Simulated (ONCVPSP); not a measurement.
**Copper: generating and testing an ONCV potential**

Do these settings give a usable potential? It is generated, then checked for transferability, scattering, ghosts and hardness.

Program: ONCVPSP 4.0.1.1 (patched build). Reference atom: LDA (Perdew-Wang 92), scalar-relativistic, spherical and spin-unpolarised. All values are calculated.

### Step 1. Starting point

The settings as typed:

* element: copper (Cu, Z = 29)
* type: optimised norm-conserving Vanderbilt (ONCV)
* frozen core: [Ne]
* valence charge: 19
* reference configuration: 3s2 3p6 3d10 4s1
* partial waves: 3s+4s: rc 1.00 bohr, ncon 5, nbas 8, qcut 12.1 1/bohr, 3 projectors, debl 0.8 Ha; 3p: rc 1.10 bohr, ncon 4, nbas 7, qcut 10.5 1/bohr, 1 projector; 3d: rc 1.60 bohr, ncon 4, nbas 8, qcut 9.6 1/bohr, 1 projector
* local potential: polynomial inside 0.90 bohr (lpopt 5, dvloc0 0 Ha)
* core correction: Teter function fitted to the true core (icmod 2), fcfact 0.5

The outer shells as boxes (Hund's rule for the drawing; the calculation is spin-unpolarised):

```
[Ne] core
3s [↑↓]
3p [↑↓][↑↓][↑↓]
3d [↑↓][↑↓][↑↓][↑↓][↑↓]
4s [↑ ]
```

The nodes and maxima of the atom's own shells, from an earlier all-electron run, set the scale for the radii.

All-electron outer shells of the reference configuration (LDA (PZ), scalar-relativistic, ld1.x):

| shell | level (eV) | outermost node (bohr) | outermost maximum (bohr) |
| --- | --- | --- | --- |
| 2p | -916.44 | – | 0.16 |
| 3s | -114.15 | 0.29 | 0.61 |
| 3p | -72.03 | 0.26 | 0.62 |
| 3d | -5.32 | – | 0.60 |
| 4s | -4.87 | 0.89 | 2.24 |
| 4p | -0.79 | 0.98 | 3.52 |

### Step 2. Generation

Contents of Cu.dat:

```
# ATOM AND REFERENCE CONFIGURATION
# atsym  z   nc   nv     iexc    psfile
  Cu 29.00    3    4  -001012      upf
#
#   n    l    f
    1    0    2.00
    2    0    2.00
    2    1    6.00
    3    0    2.00
    3    1    6.00
    3    2   10.00
    4    0    1.00
#
# PSEUDOPOTENTIAL AND OPTIMIZATION
# lmax
    2
#
#   l,   rc,      ep,       ncon, nbas, qcut
    0    1.00    0.00    5    8   12.10
    1    1.10    0.00    4    7   10.50
    2    1.60    0.00    4    8    9.60
#
# LOCAL POTENTIAL
# lloc, lpopt,  rc(5),   dvloc0
    4    5    0.90    0.00
#
# VANDERBILT-KLEINMAN-BYLANDER PROJECTORs
# l, nproj, debl
    0    3    0.80
    1    1    0.30
    2    1    1.20
#
# MODEL CORE CHARGE
# icmod, fcfact, rcfact
    2    0.50    1.05
#
# LOG DERIVATIVE ANALYSIS
# epsh1, epsh2, depsh
   -6.00    5.00    0.04
#
# OUTPUT GRID
# rlmax, drl
    6.00    0.01
#
# TEST CONFIGURATIONS
# ncnf
    4
# nvcnf
#   n    l    f
    4
    3    0    2.00
    3    1    6.00
    3    2   10.00
    4    0    0.00
#
    4
    3    0    2.00
    3    1    6.00
    3    2    9.00
    4    0    0.00
#
    4
    3    0    2.00
    3    1    6.00
    3    2    8.00
    4    0    0.00
#
    5
    3    0    2.00
    3    1    6.00
    3    2    9.00
    4    0    1.00
    4    1    1.00
#
```

The run is started by

```
$ oncvpsp.x < Cu.dat > Cu.out
```

The output, Cu.out (without the consistency checks and plot data):

```text
ONCVPSP  (Optimized Norm-Conservinng Vanderbilt PSeudopotential)
scalar-relativistic version 4.0.1.1, modified

#   n    l    f        energy (Ha)
    1    0    2.00    -3.2461996E+02
    2    0    2.00    -3.8968717E+01
    2    1    6.00    -3.3678021E+01
    3    0    2.00    -4.1949477E+00
    3    1    6.00    -2.6471307E+00
    3    2   10.00    -1.9566612E-01
    4    0    1.00    -1.7853985E-01

Reference configufation results
  iterations    39
  all-electron total energy (Ha)   -1.65226354D+03

Begin loop to  construct optimized pseudo wave functions
and semi-local pseudopoentials for all angular momenta

   Wellstate for l =  0  n =  5
     eigenvalue =   0.6215
     asymptotic potential =   1.1215
     half-point radius =  4.7155

Calculating optimized projector #   1

 for l=   0

    Fraction of norm inside rc  0.862101
    Optimizing pswf for qcut=  12.11 a_B^-1,  ecut=  73.35 Ha
    Residual kinetic energy error=  1.28D-04 Ha

    Energy error per electron        Cutoff
         Ha          eV             Ha
         0.01000     0.27211       50.97
         0.00100     0.02721       63.02
         0.00010     0.00272       77.14
         0.00001     0.00027      165.71

Calculating optimized projector #   2

 for l=   0

    Fraction of norm inside rc  0.023345
    Optimizing pswf for qcut=  12.11 a_B^-1,  ecut=  73.35 Ha
    Residual kinetic energy error=  1.52D-05 Ha

    Energy error per electron        Cutoff
         Ha          eV             Ha
         0.01000     0.27211       33.09
         0.00100     0.02721       51.26
         0.00010     0.00272       64.22
         0.00001     0.00027       76.63

Calculating optimized projector #   3

 for l=   0

    Fraction of norm inside rc  0.020803
    Optimizing pswf for qcut=  12.11 a_B^-1,  ecut=  73.35 Ha
    Residual kinetic energy error=  1.69D-05 Ha

    Energy error per electron        Cutoff
         Ha          eV             Ha
         0.01000     0.27211       33.49
         0.00100     0.02721       51.79
         0.00010     0.00272       64.89
         0.00001     0.00027       76.76

Calculating optimized projector #   1

 for l=   1

    Fraction of norm inside rc  0.873735
    Optimizing pswf for qcut=  10.51 a_B^-1,  ecut=  55.26 Ha
    Residual kinetic energy error=  2.74D-05 Ha

    Energy error per electron        Cutoff
         Ha          eV             Ha
         0.01000     0.27211       35.35
         0.00100     0.02721       44.08
         0.00010     0.00272       51.51
         0.00001     0.00027       74.92

Calculating optimized projector #   1

 for l=   2

    Fraction of norm inside rc  0.842744
    Optimizing pswf for qcut=   9.61 a_B^-1,  ecut=  46.15 Ha
    Residual kinetic energy error=  1.87D-05 Ha

    Energy error per electron        Cutoff
         Ha          eV             Ha
         0.01000     0.27211       32.79
         0.00100     0.02721       38.26
         0.00010     0.00272       42.64
         0.00001     0.00027       75.99

Construct Vanderbilt / Kleinmman-Bylander projectors

B matrix Hermiticity error, ll=   0
   1   2    4.4305E-04
   1   3   -5.1610E-04
   2   3    2.0405E-05

  Orthonormal projector coefficients -8.4646E+02  2.1049E+01  2.0839E+00

Model core correction analysis
  based on d2Exc/dn_idn_j

d2excae - all-electron derivatives

   -4.111604D-02   -3.848420D-02   -2.743010D-02   -1.784614D-03
   -3.848430D-02   -3.698857D-02   -2.694409D-02   -2.188155D-03
   -2.743036D-02   -2.694427D-02   -2.406293D-02   -7.434485D-03
   -1.784612D-03   -2.188100D-03   -7.431552D-03   -3.348891D-02

d2excps - pseudofunction derivatives with no core correction

   -4.665394D-02   -4.423120D-02   -2.721006D-02   -2.123449D-03
   -4.423134D-02   -4.224952D-02   -2.681890D-02   -2.525604D-03
   -2.721032D-02   -2.681907D-02   -2.542365D-02   -7.341966D-03
   -2.123478D-03   -2.525576D-03   -7.339034D-03   -3.349936D-02

rms 2nd derivative error    2.815767E-03

amplitude prefactor, scale prefactor
   13.0174    1.1516

d2excps - pseudofunction derivatives with core correction

   -4.201575D-02   -3.976638D-02   -2.645196D-02   -1.877297D-03
   -3.976649D-02   -3.789693D-02   -2.607703D-02   -2.288833D-03
   -2.645215D-02   -2.607714D-02   -2.526418D-02   -7.303287D-03
   -1.877302D-03   -2.288784D-03   -7.300354D-03   -3.348623D-02

rms 2nd derivative error    7.848120E-04

Pseudoatom total energy -187.558680

Diagnostic tests using Vanderbilt-Kleinman-Bylander pseudopotentials
  1 or more projectors used as specified by nproj input data

   l    rcore       rmatch      e in        delta e   norm test  slope test

   0   1.0029254   1.0333764  -4.1949477   0.0000265   1.0002234   1.0002388
   0   1.0029254   1.0333764  -0.1785398   0.0000108   1.0001297   1.0000864
   0   1.0029254   1.0333764   0.6214602   0.0001615   1.0005574   1.0005574

   1   1.1036626   1.1371722  -2.6471307  -0.0000141   0.9999912   1.0000073

   2   1.6088262   1.6576736  -0.1956661  -0.0000017   0.9999985   1.0000054

 Testing for bound ghosts
   n   l    E NL Schr. Eq   E Basis Diag.   E Cutoff

       0                     -730.333668    347.48  WARNING - GHOST(-)
   1   0       -4.194921       -4.194872    347.48
   2   0       -0.178529        0.257661    347.48

   2   1       -2.647145       -2.647057    127.58

   3   2       -0.195668       -0.193948     99.87

 Testing for highly-localized positive-energy ghosts
       l    <radius>/rc     E Basis Diag.   E Cutoff

       0        0.287769       85.067596    347.48  WARNING - GHOST(+)

Test configuration 0

   n   l     f        eae           eps        diff
   1   0  2.0000 -324.61996195
   2   0  2.0000  -38.96871653
   2   1  6.0000  -33.67802090
   3   0  2.0000   -4.19494765   -4.19492113    2.65D-05
   3   1  6.0000   -2.64713068   -2.64714480   -1.41D-05
   3   2 10.0000   -0.19566612   -0.19566781   -1.69D-06
   4   0  1.0000   -0.17853985   -0.17852904    1.08D-05

    Total energies and differences
      AE_ref= -1.65226354D+03  AE_tst= -1.65226354D+03  dif=  0.00D+00
      PS_ref= -1.87558680D+02  PS_tst= -1.87558680D+02  dif=  2.50D-11
      PSP excitation error= -2.50D-11

Test configuration 1

   n   l     f        eae           eps        diff
   1   0  2.0000 -324.93950587
   2   0  2.0000  -39.27851046
   2   1  6.0000  -33.98869132
   3   0  2.0000   -4.51415194   -4.51325063    9.01D-04
   3   1  6.0000   -2.96742625   -2.96641789    1.01D-03
   3   2 10.0000   -0.51474213   -0.51524177   -5.00D-04

    Total energies and differences
      AE_ref= -1.65226354D+03  AE_tst= -1.65195377D+03  dif=  3.10D-01
      PS_ref= -1.87558680D+02  PS_tst= -1.87249260D+02  dif=  3.09D-01
      PSP excitation error=  3.43D-04

Test configuration 2

   n   l     f        eae           eps        diff
   1   0  2.0000 -325.56606652
   2   0  2.0000  -39.91728589
   2   1  6.0000  -34.62600406
   3   0  2.0000   -5.13741963   -5.14174035   -4.32D-03
   3   1  6.0000   -3.58579148   -3.59007143   -4.28D-03
   3   2  9.0000   -1.10195248   -1.10278303   -8.31D-04

    Total energies and differences
      AE_ref= -1.65226354D+03  AE_tst= -1.65115671D+03  dif=  1.11D+00
      PS_ref= -1.87558680D+02  PS_tst= -1.86451109D+02  dif=  1.11D+00
      PSP excitation error= -7.41D-04

Test configuration 3

psatom: WARNING lschvkbb convergence error n,l,iter=   3   2   3
ea(ii),et,emin,emax -1.956678E-01 -2.152346E-01 -2.152346E-01 -2.152346E-01
run_config: WARNING for fully non-local PS atom, stg. 1
 WARNING no output for configuration 4

Test configuration 4

   n   l     f        eae           eps        diff
   1   0  2.0000 -324.88816512
   2   0  2.0000  -39.25427274
   2   1  6.0000  -33.96159355
   3   0  2.0000   -4.46515840   -4.46974882   -4.59D-03
   3   1  6.0000   -2.91295545   -2.91776926   -4.81D-03
   3   2  9.0000   -0.43497308   -0.43528033   -3.07D-04
   4   0  1.0000   -0.27092624   -0.27280156   -1.88D-03
   4   1  1.0000   -0.08295771   -0.08239357    5.64D-04

    Total energies and differences
      AE_ref= -1.65226354D+03  AE_tst= -1.65200840D+03  dif=  2.55D-01
      PS_ref= -1.87558680D+02  PS_tst= -1.87302488D+02  dif=  2.56D-01
      PSP excitation error= -1.06D-03
```

It took 2.7 s on 1 thread of Intel Xeon 6975P-C, shared host.

Partial waves on a coarse radial grid (AE all-electron, PS pseudo):

```tsv
r (bohr)	3s AE	3s PS
0.080	-0.1629	0.1046
0.160	-0.7057	0.2480
0.240	-0.3732	0.4470
0.320	0.2499	0.6882
0.400	0.7912	0.9336
0.480	1.1366	1.1372
0.560	1.2953	1.2624
0.640	1.3158	1.2938
0.720	1.2494	1.2419
0.800	1.1358	1.1344
0.880	1.0022	1.0019
0.960	0.8657	0.8656
1.040	0.7364	0.7362
1.120	0.6190	0.6189
1.200	0.5157	0.5156
1.280	0.4266	0.4265
1.360	0.3508	0.3508
1.440	0.2873	0.2872
1.520	0.2343	0.2343
1.600	0.1905	0.1905
1.680	0.1545	0.1544
1.760	0.1250	0.1250
1.840	0.1010	0.1009
1.920	0.0814	0.0814
2.000	0.0656	0.0655
2.080	0.0527	0.0527
```

Densities times 4π (e/bohr³); a dash where the program caps the true core:

```tsv
r (bohr)	pseudo valence	true core	model core
0.080	6.625	–	615.6
0.240	30.22	481.7	248.9
0.400	55.3	33.47	33.34
0.560	59.76	1.862	0.5852
0.720	44.56	0.09905	0.0144
0.880	25.44	0.00527	0.0001305
1.040	12.29	0.0002862	6.699e-05
1.200	5.664	1.588e-05	5.068e-05
1.360	2.824	9.132e-07	0
1.520	1.599	7.482e-08	0
1.680	0.9844	0	0
1.840	0.6412	0	0
2.000	0.4368	0	0
```

### Step 3. The configuration tests of the same run

1 test gave no usable energy difference (3s2 3p6 3d8 4s0).

Excitation and ionisation energies from 3s2 3p6 3d10 4s1, with the error of the potential.

```tsv
valence configuration	charge	ΔE all-electron (eV)	error AE − PS (meV)
3s2 3p6 3d10 4s0	+1	8.429	+9.3
3s2 3p6 3d9 4s0	+2	30.118	-20
3s2 3p6 3d9 4s1 4p1	0	6.942	-29
```

### Step 4. Scattering by logarithmic derivatives

Taken from the files of the generation run. The phase is arctan(r·R′/R) of the radial function R, unwrapped, with energies in Ha. A pole is an energy at which the radial function vanishes at the test radius. The pseudo phase is shifted by a multiple of π to meet the all-electron one at the reference energy. Levels narrower than the energy grid can be missing from the poles. The last column is the largest difference on the grid between −0.5 and +0.5 Ha.

| channel | radius (bohr) | reference (Ha) | poles AE | poles PS | window around the reference with phases within 0.05 rad (Ha) | largest difference near zero (rad) |
| --- | --- | --- | --- | --- | --- | --- |
| s | 1.01 | -0.18 | -2.17 | -2.17 | the whole range | 0.000 |
| p | 1.12 | -2.65 | -1.31 | -1.29 | below 2.4 | 0.013 |
| d | 1.63 | -0.20 | 0.16 | 0.17 | below 0.9 | 0.021 |

Phases (rad) along the scan:

```tsv
E (Ha)	d AE	d PS	s AE	s PS
-5.96	1.360	1.361	-0.134	-0.134
-5.40	1.348	1.348	-0.655	-0.655
-4.84	1.333	1.333	-1.016	-1.016
-4.28	1.315	1.316	-1.233	-1.233
-3.72	1.292	1.293	-1.368	-1.368
-3.16	1.262	1.264	-1.461	-1.461
-2.60	1.221	1.224	-1.529	-1.529
-2.04	1.158	1.162	-1.583	-1.582
-1.48	1.042	1.050	-1.627	-1.627
-0.92	0.724	0.742	-1.667	-1.667
-0.36	-0.751	-0.746	-1.705	-1.705
0.20	-1.597	-1.588	-1.741	-1.741
0.76	-1.875	-1.837	-1.778	-1.778
1.32	-2.168	-2.052	-1.817	-1.817
1.88	-2.752	-2.384	-1.860	-1.860
2.44	-3.667	-3.018	-1.909	-1.909
3.00	-4.176	-3.746	-1.968	-1.967
3.56	-4.396	-4.146	-2.040	-2.040
4.12	-4.513	-4.342	-2.133	-2.133
4.68	-4.588	-4.454	-2.258	-2.257
```

### Step 5. Plane-wave cutoff and ghosts

From the same output: the cutoffs (Ha) at which the residual kinetic energy of the hardest occupied pseudo-wave falls to 1 and 0.1 mHa per electron are 63 Ha and 77 Ha.

The program's own ghost test: GHOST(-) flagged for s at -19873.4 eV; GHOST(+) flagged for s at 2314.8 eV.

Cutoff (Ha) at which the first wave of each channel reaches a given error (Ha per electron):

```tsv
error	s	p	d
1.0e-02	51.0	35.4	32.8
3.2e-03	57.4	40.0	35.8
1.0e-03	63.0	44.1	38.3
3.2e-04	68.5	47.7	40.5
1.0e-04	77.1	51.5	42.6
3.2e-05	146.0	54.8	44.8
1.0e-05	165.7	74.9	76.0
```

### Step 6. What came out

| quantity | value |
| --- | --- |
| cutoffs for 1 and 0.1 mHa per electron, occupied waves | 63 Ha and 77 Ha |
| bound ghosts | s at -19873.39 eV |
| GHOST(+) flags | s at 2315 eV |
| largest test error (AE − PS) | -29 meV, for 3s2 3p6 3d9 4s1 4p1 (1 test unsolved) |
| largest phase difference near zero energy, channels read | 0.021 rad |
| rms error of d²Exc/dn², without and with the model core | 2.82 and 0.78 mHa |

**Reading.** A bound ghost (s) makes it unfit for use: electrons can fall into a state that the atom doesn't have. The worst unpolarised test, 3s2 3p6 3d9 4s1 4p1, is off by 29 meV on 6.9 eV; by total energies transferability rates as fair where solved. Of the tests 1 gave no usable energy difference, which is a warning in itself. By its cutoff, 63 Ha for the looser tolerance, it is hard. At the looser tolerance the 3s wave is the slowest; 4s needs 51 Ha. Near zero energy the phases of the channels with partial waves agree within 0.021 rad. The program also flags highly localised states, GHOST(+) (s).
